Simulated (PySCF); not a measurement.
# C5H10O2 (isopropyl acetate): levels of theory compared

We compute a comparison of 5 runs (BLYP/6-31G*, PBE/6-31G*, SVWN5/6-31G*, revPBE/6-31G*, CCSD(T)/6-31G*) of C5H10O2 (isopropyl acetate). Input form: a Python script.

The calculation is run with PySCF 2.14.0.

**1. The system as given**

The species is C5H10O2 (17 atoms), meant as a singlet with charge 0. SMILES: `CC(=O)OC(C)C`. The shape is that of a PBE0-D4/def2-TZVP optimisation. This is one conformer, not always the lowest.

Bond lengths: C1–C2 1.499 Å, C2–O3 1.202 Å, C2–O4 1.339 Å, O4–C5 1.443 Å, C5–C6 1.513 Å, C5–C7 1.510 Å, C1–H8 1.092 Å, C1–H9 1.087 Å, C1–H10 1.092 Å, C5–H11 1.093 Å, C6–H12 1.093 Å, C6–H13 1.090 Å, C6–H14 1.092 Å, C7–H15 1.091 Å, C7–H16 1.092 Å, C7–H17 1.093 Å. Some angles: C1–C2–O3 125.1°, C1–C2–O4 110.8°, O3–C2–O4 124.1°, C2–O4–C5 117.1°, O4–C5–C6 109.6°, O4–C5–C7 106.2°, C6–C5–C7 113.2°, C2–C1–H8 109.9°, C2–C1–H9 109.6°, C2–C1–H10 109.8°.

**2. A single-point energy at BLYP/6-31G(d) (spherical functions) (run 1)**

Input file run.py:

```python
from pyscf import gto, dft

mol = gto.M(
    atom='''
C      2.255960     0.222650     1.602800
C      1.369560    -0.423190     0.581390
O      1.673230    -1.366400    -0.099650
O      0.180310     0.189950     0.527140
C     -0.779400    -0.321540    -0.421090
C     -0.505790     0.267930    -1.786920
C     -2.141450     0.038520     0.121070
H      1.780050     0.185680     2.584420
H      3.213200    -0.291550     1.631880
H      2.403230     1.274980     1.352870
H     -0.654420    -1.406420    -0.459700
H     -0.578290     1.357900    -1.753750
H      0.488060    -0.013170    -2.136410
H     -1.237980    -0.102730    -2.507740
H     -2.292800    -0.392580     1.112040
H     -2.919720    -0.342810    -0.543030
H     -2.253730     1.122800     0.194660
''',
    verbose=3,
    spin=0,
    charge=0,
    basis='6-31g*',
    max_memory=1860,
)

mf = dft.RKS(mol, xc='blyp')
mf.grids.level = 5
mf.conv_tol = 1e-10
mf.kernel()
if not mf.converged:
    mf = mf.newton().run(mf.mo_coeff, mf.mo_occ)

e_tot = mf.e_tot
print('E = %.10f Eh' % e_tot)
```

On the command line:

```sh
$ OMP_NUM_THREADS=1 python run.py
```

The program printed:

```text
converged SCF energy = -346.867760260222
E = -346.8677602602 Eh
```

Wall time 51 s (1 thread of Intel Xeon at 2.70GHz, shared host); peak memory 0.68 GiB.

**3. The energy at PBE/6-31G(d) (spherical functions) (run 2)**

Input file job.py:

```python
from pyscf import gto, dft

mol = gto.M(
    atom='''
C        2.255960       0.222650       1.602800
C        1.369560      -0.423190       0.581390
O        1.673230      -1.366400      -0.099650
O        0.180310       0.189950       0.527140
C       -0.779400      -0.321540      -0.421090
C       -0.505790       0.267930      -1.786920
C       -2.141450       0.038520       0.121070
H        1.780050       0.185680       2.584420
H        3.213200      -0.291550       1.631880
H        2.403230       1.274980       1.352870
H       -0.654420      -1.406420      -0.459700
H       -0.578290       1.357900      -1.753750
H        0.488060      -0.013170      -2.136410
H       -1.237980      -0.102730      -2.507740
H       -2.292800      -0.392580       1.112040
H       -2.919720      -0.342810      -0.543030
H       -2.253730       1.122800       0.194660
''',
    basis='6-31g*',
    max_memory=1860,
    spin=0,
    verbose=4,
    charge=0,
)

myscf = dft.RKS(mol)
myscf.xc = 'pbe'
myscf.conv_tol = 1e-10
myscf.grids.level = 5
myscf.kernel()
if not myscf.converged:
    myscf = myscf.newton().run(myscf.mo_coeff, myscf.mo_occ)

etot = myscf.e_tot
print(f'total energy: {etot:.8f} hartree')
```

On the command line:

```sh
$ OMP_NUM_THREADS=1 python job.py
```

The program printed:

```text
PySCF version 2.14.0

[... 94 lines left out ...]
converged SCF energy = -346.58335353284
total energy: -346.58335353 hartree
```

It took 52 s on 1 thread of Intel Xeon at 2.70GHz, shared host; peak memory 0.68 GiB.

Runs 3 to 4 aren't shown in full; the table further down has their settings and results.

**4. The energy at CCSD(T)/6-31G(d) (spherical functions) (run 5)**

Input file geometry.xyz:

```xyz
17
C5H10O2
C      2.255960     0.222650     1.602800
C      1.369560    -0.423190     0.581390
O      1.673230    -1.366400    -0.099650
O      0.180310     0.189950     0.527140
C     -0.779400    -0.321540    -0.421090
C     -0.505790     0.267930    -1.786920
C     -2.141450     0.038520     0.121070
H      1.780050     0.185680     2.584420
H      3.213200    -0.291550     1.631880
H      2.403230     1.274980     1.352870
H     -0.654420    -1.406420    -0.459700
H     -0.578290     1.357900    -1.753750
H      0.488060    -0.013170    -2.136410
H     -1.237980    -0.102730    -2.507740
H     -2.292800    -0.392580     1.112040
H     -2.919720    -0.342810    -0.543030
H     -2.253730     1.122800     0.194660
```

Input file run.py:

```python
from pyscf import gto, cc

mol = gto.M(
    atom='geometry.xyz',
    max_memory=1860,
    basis='6-31g*',
    verbose=3,
)

mf = mol.RHF()
mf.conv_tol = 1e-10
mf.kernel()
if not mf.converged:
    mf = mf.newton().run(mf.mo_coeff, mf.mo_occ)

mycc = cc.CCSD(mf, frozen=7)
mycc.kernel()
e_t = mycc.ccsd_t()
e_tot = mycc.e_tot + e_t
print('E(%s) = %.9f' % ('CCSD(T)', e_tot))
```

On the command line:

```sh
$ OMP_NUM_THREADS=1 python run.py
```

The program printed:

```text
converged SCF energy = -344.911926928104
E(CCSD) = -345.9612786316935  E_corr = -1.049351703589338
CCSD(T) correction = -0.0315446324279229
E(CCSD(T)) = -345.992823264
```

It took 3.3 min on 1 thread of Intel Xeon at 2.70GHz, shared host; peak memory 1.4 GiB.

**5. All runs side by side**

```csv
run,level,integration grid,frozen core orbitals,energy (Eh),dipole moment (D) of the reference,HOMO energy (eV),LUMO energy (eV),wall time
1,BLYP/6-31G* (spherical functions),5,–,-346.867760,1.81,-5.60,-0.11,51 s
2,PBE/6-31G* (spherical functions),5,–,-346.583354,1.83,-5.75,-0.26,52 s
3,SVWN5/6-31G* (spherical functions),5,–,-344.091147,1.87,-5.92,-0.49,30 s
4,revPBE/6-31G* (spherical functions),5,–,-346.904992,1.82,-5.69,-0.18,51 s
5,CCSD(T)/6-31G* (spherical functions),–,7,-345.992823,2.01,-11.89,5.24,3.3 min
```

**6. Results**

| quantity | value |
| --- | --- |
| run 5: total energy | -345.99282 Eh |
| run 5: dipole moment (Hartree–Fock density) | 2.01 D |
| run 5: HOMO energy (Hartree–Fock orbitals) | -11.89 eV |
| run 5: LUMO energy (Hartree–Fock orbitals) | 5.24 eV |
| run 5: HOMO–LUMO gap (Hartree–Fock orbitals) | 17.12 eV |
| run 5: correlation energy (7 core orbitals frozen) | -1080.9 mEh |
| run 5: (T) correction | -31.54 mEh |
| run 5: T1 diagnostic | 0.013 |

**Reading.** Among the runs that give it from their own density at one geometry, the dipole moment runs from 1.81 D (BLYP/6-31G*) to 1.87 D (SVWN5/6-31G*). Among the like runs compared (one geometry, species and surroundings), the HOMO–LUMO gap runs from 5.43 eV (SVWN5/6-31G*) to 5.51 eV (revPBE/6-31G*). Totals of different functionals can't be ranked against each other. All runs together took 6.4 min, the longest 3.3 min.
